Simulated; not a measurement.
# Ba2N: one candidate structure

Method: DFT PBE, scalar-relativistic, plane waves, PAW.

### 1 The system as given

The structure is tetragonal, space group I4/mmm (No. 139). The conventional cell has a = 4.028 Å, b = 4.028 Å, c = 13.107 Å, α = 90.00°, β = 90.00°, γ = 90.00°. Ba (site symmetry 4mm) has 4 N at 3.54 Å and 8 Ba at 3.70 to 4.03 Å as nearest neighbours. N (site symmetry 4/mmm) has 8 Ba at 3.54 Å as nearest neighbours.

Structure file:

```
CELL_PARAMETERS angstrom
-2.01408 2.01408 6.55326
2.01408 -2.01408 6.55326
2.01408 2.01408 -6.55326
ATOMIC_POSITIONS crystal
Ba 0.34000 0.34000 0.00000
Ba 0.66000 0.66000 0.00000
N 0.00000 0.00000 0.00000
```

(A quick probe on a coarse mesh, which set the mesh and smearing, is not shown.)

### 3 A loose first relaxation

input.yaml reads:

```yaml
crystal:
  lattice:
    - [-2.014080091, 2.014080091, 6.5532560631]
    - [2.014080091, -2.014080091, 6.5532560631]
    - [2.014080091, 2.014080091, -6.5532560631]
  atoms:
    - { symbol: Ba, position: [0.34, 0.34, 0.0], spin: -0.4 }
    - { symbol: Ba, position: [0.66, 0.66, 0.0], spin: -0.4 }
    - { symbol: "N", position: [0.0, 0.0, 0.0], spin: 0.96 }
basis:
  ecutwfc: 420
kpoints:
  mp_grid: { grid: [6, 6, 6] }
hamiltonian:
  xc: pbe
scf:
  occupations: { method: gaussian, width: 0.1 }
  lower_state_search: "off"
output:
  forces: true
  stress: true
  eigenvalues: true
  populations: true
magnetization:
  spin_polarized: true
relax:
  adjacent_minimum: "off"
  f_tol: 0.04
  max_steps: 70
  cell: { stress_tol: 0.4 }
```

The run is started by

```
$ dft run input.yaml --threads 1 --pin off --max-ram 2560MiB --backend cpu --events-out ev --progress --plain --runs-dir out
```

What time and memory should one allow on 1 thread of Intel Xeon at 2.70GHz, shared host?

About 3.3 min, with a peak of 0.46 GiB.
